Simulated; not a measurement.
Working through a polarisability from point charges of C₂H₂BF, SMILES FC1=CB1

With the program, Python API.

Typed at the interpreter:
```pycon
>>> import dft as az
>>> import numpy as np
>>> molecule = (
...     az.Crystal.molecule()
...     .atom("F", [-0.6244, -1.983, 0.672])
...     .atom("C", [-0.2411, -0.7268, 0.2365])
...     .atom("C", [0.7647, 0.0779, -0.3012])
...     .atom("B", [-0.4434, 0.7331, -0.0071])
...     .atom("H", [1.8199, 0.1573, -0.661])
...     .atom("H", [-1.2336, 1.6773, 0.0146])
... )
>>> setup = molecule.calculation()
>>> setup = setup.basis(gaussian="def2-SVPD")
>>> setup = setup.functional("PBE0")
>>> setup = setup.forces()
>>> # charges +q and -q at -R and +R make a nearly even field 2 k q / R^2 at the centre
>>> centre = np.mean([site.position_ang for site in molecule.cartesian_sites], axis=0)
>>> field = 2 * 14.399645 * 4.0 / 30.0 ** 2
>>> def dipole(axis, sign):
...     arm = 30.0 * np.eye(3)[axis]
...     pair = [{"charge": sign * 4.0, "position_ang": (centre - arm).tolist()}, {"charge": -sign * 4.0, "position_ang": (centre + arm).tolist()}]
...     deck = setup.input().set(az.key.basis.gaussian.point_charges, pair)
...     return np.array(az.Session.from_dict(deck).plan().execute().report["charge_distribution"]["dipole_moment_e_ang"])
...
>>> print(f"field {field:.4f} V/A")
field 0.1280 V/A
>>> alpha = np.array([(dipole(axis, 1) - dipole(axis, -1)) / (2 * field) * 14.399645 for axis in range(3)])

>>> print("polarisability tensor (A^3)")
polarisability tensor (A^3)
>>> print(np.array2string(alpha, precision=3, suppress_small=True))
[[ 5.602  0.084 -0.667]
 [ 0.086  6.21  -0.584]
 [-0.664 -0.579  4.101]]
>>> print(f"mean {np.trace(alpha) / 3:.3f} A^3 = {np.trace(alpha) / 3 / 0.14818471:.2f} bohr^3")
mean 5.304 A^3 = 35.80 bohr^3
```

Caveats:
- These settings explore the input space; basis and method may be short of convergence.
- The geometry is a force-field or estimated start, not a minimum of this method, and the basis set is short of its limit. The field of two point charges is only nearly even.
- It ran for 12 s on 1 thread of Arm Neoverse V2, on a shared host, peak memory 0.23 GiB.

(Lines on the test bed's own set-up are left out of the output.)
